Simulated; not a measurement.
**GdN (element-swapped structure): how the settings move a single-point run**

How sensitive is a single-point run of GdN (element-swapped structure) to its settings? A reference run comes first, then four runs with altered input.

Program: an electronic-structure code. Level of theory: reference: DFT PBE+U, plane waves, PAW, scalar-relativistic, collinear spin. These are calculated values, not measurements.

**1. Starting point**

The structure is cubic, space group Fm-3m (No. 225). Conventional cell: a = 4.954 Å, b = 4.954 Å, c = 4.954 Å, α = 90.00°, β = 90.00°, γ = 90.00°. Gd (site symmetry m-3m) is surrounded by 6 N at 2.48 Å. N (site symmetry m-3m) is surrounded by 6 Gd at 2.48 Å.

Structure file:

```xyz
4
Lattice="2.4771 2.4771 0.0000 -2.4771 2.4771 0.0000 0.0000 0.0000 4.9543" Properties=species:S:1:pos:R:3 pbc="T T T"
Gd    0.0000    0.0000    0.0000
Gd    0.0000    2.4771    2.4771
N     0.0000    0.0000    2.4771
N     0.0000    2.4771    0.0000
```

**2. Reference**

input.yaml reads:

```yaml
crystal:
  lattice:
    - [2.47713067, 2.47713067, 0.0]
    - [-2.47713067, 2.47713067, 0.0]
    - [0.0, 0.0, 4.95426134]
  atoms:
    - { symbol: Gd, position: [0.0, 0.0, 0.0], spin: 6.9 }
    - { symbol: Gd, position: [0.5, 0.5, 0.5], spin: 6.9 }
    - { symbol: "N", position: [0.0, 0.0, 0.5] }
    - { symbol: "N", position: [0.5, 0.5, 0.0] }
kpoints:
  mp_grid: { grid: [5, 5, 4], shift: [0, 0, 0] }
magnetization:
  spin_polarized: true
scf:
  occupations: { method: fermi_dirac }
hamiltonian:
  pseudopotentials: { kind: paw }
  xc: pbe
  hubbard:
    projectors: all-electron-ortho-atomic
    sites: [{ species: Gd, l: f, u_eff: 7.1 }]
basis:
  ecutwfc: 420
output:
  forces: true
  stress: true
  eigenvalues: true
```

On the command line:

```console
dft run input.yaml --threads 1 --pin off --max-ram 2560MiB --backend cpu --events-out ev --progress --plain --runs-dir out
```

**3. Changing settings: dispersion d3bj**

input.yaml, as its differences from that of step 2:

```diff
@@ -22,2 +22,3 @@
     sites: [{ species: Gd, l: f, u_eff: 7.1 }]
+  dispersion: d3bj
 basis:
@@ -28 +29,5 @@
   eigenvalues: true
+  write_density: true
+  write_potential: true
+  elf: true
+  volumetric_format: npy
```

**4. Changed: chi_scale 0.0, xc_grid 4**

input.yaml, as its differences from that of step 2:

```diff
@@ -16,2 +16,3 @@
   occupations: { method: fermi_dirac }
+  initial_density: { chi_scale: 0.0 }
 hamiltonian:
@@ -24,2 +25,3 @@
   ecutwfc: 420
+  xc_grid: 4
 output:
```

**5. A run with other settings**

input.yaml, as its differences from that of step 2:

```diff
@@ -16,2 +16,4 @@
   occupations: { method: fermi_dirac }
+  n_extra_bands: 4
+  initial_density: { chi_scale: 0.1 }
 hamiltonian:
```

**7. A run with other settings**

input.yaml, as its differences from that of step 2:

```diff
@@ -6,3 +6,3 @@
   atoms:
-    - { symbol: Gd, position: [0.0, 0.0, 0.0], spin: 6.9 }
+    - { symbol: Gd, position: [0.0, 0.0, 0.0], spin: 2.0 }
     - { symbol: Gd, position: [0.5, 0.5, 0.5], spin: 6.9 }
@@ -12,6 +12,5 @@
   mp_grid: { grid: [5, 5, 4], shift: [0, 0, 0] }
-magnetization:
-  spin_polarized: true
 scf:
   occupations: { method: fermi_dirac }
+  max_iter: 50
 hamiltonian:
```

(Steps that only read results are left out.)

What does the calculation give? Wanted: for each run, ending; energy change; pressure; abs. moment; force.

As calculated:

| run | ending | energy change | pressure (GPa) | abs. moment (μB) | force (eV/Å) | cycles | time |
| --- | --- | --- | --- | --- | --- | --- | --- |
| reference | converged | 0 | 4.7 | 14.65 | 0.00 | 11 | 9.9 s |
| 1: dispersion d3bj | converged | -388.6 meV/atom (offset of the dispersion model) | 0.5 | 14.65 | 0.00 | 11 | 13 s |
| 2: chi_scale 0.0, xc_grid 4 | converged | 0.0 meV/atom | 4.7 | 14.65 | 0.00 | 12 | 11 s |
| 3: n_extra_bands 4, chi_scale 0.1 | refused | - | - | - | - | - | 0.13 s |
| 4: starting moments, spin_polarized left out | refused | - | - | - | - | - | 0.03 s |

Times don't compare one to one where runs were asked for different outputs or read a saved state (see the inputs); cycles may leave out searches for a lower state.

Residual by cycle in the longest SCF loop of each run; runs are numbered as in the table. The quantity is the density residual dr2, in eV.

```
cycle  reference    run 1    run 2
    1       1.96     1.96     25.1
    2      0.779    0.779     4.33
    3      0.192    0.192    0.377
    4    0.00716  0.00716    0.074
    5    0.00274  0.00274   0.0038
    6     5.5e-4   5.5e-4  0.00107
    7     6.7e-5   6.7e-5  0.00122
    8     6.4e-6   6.4e-6   1.0e-5
    9     5.8e-7   5.8e-7   1.0e-6
   10     3.8e-8   3.8e-8   2.0e-7
   11     2.1e-9   2.1e-9   1.3e-8
   12          -        -   3.7e-9
```

**Reading.** «chi_scale 0.0, xc_grid 4» leaves the energy as it was. The pressure spans 0.5 to 4.7 GPa over the reference and the converged variants. 2 of the 4 altered inputs did not end normally.

The reference has limits of its own: its magnetic state comes from one start and may not be the lowest; the structure is made up and not relaxed.
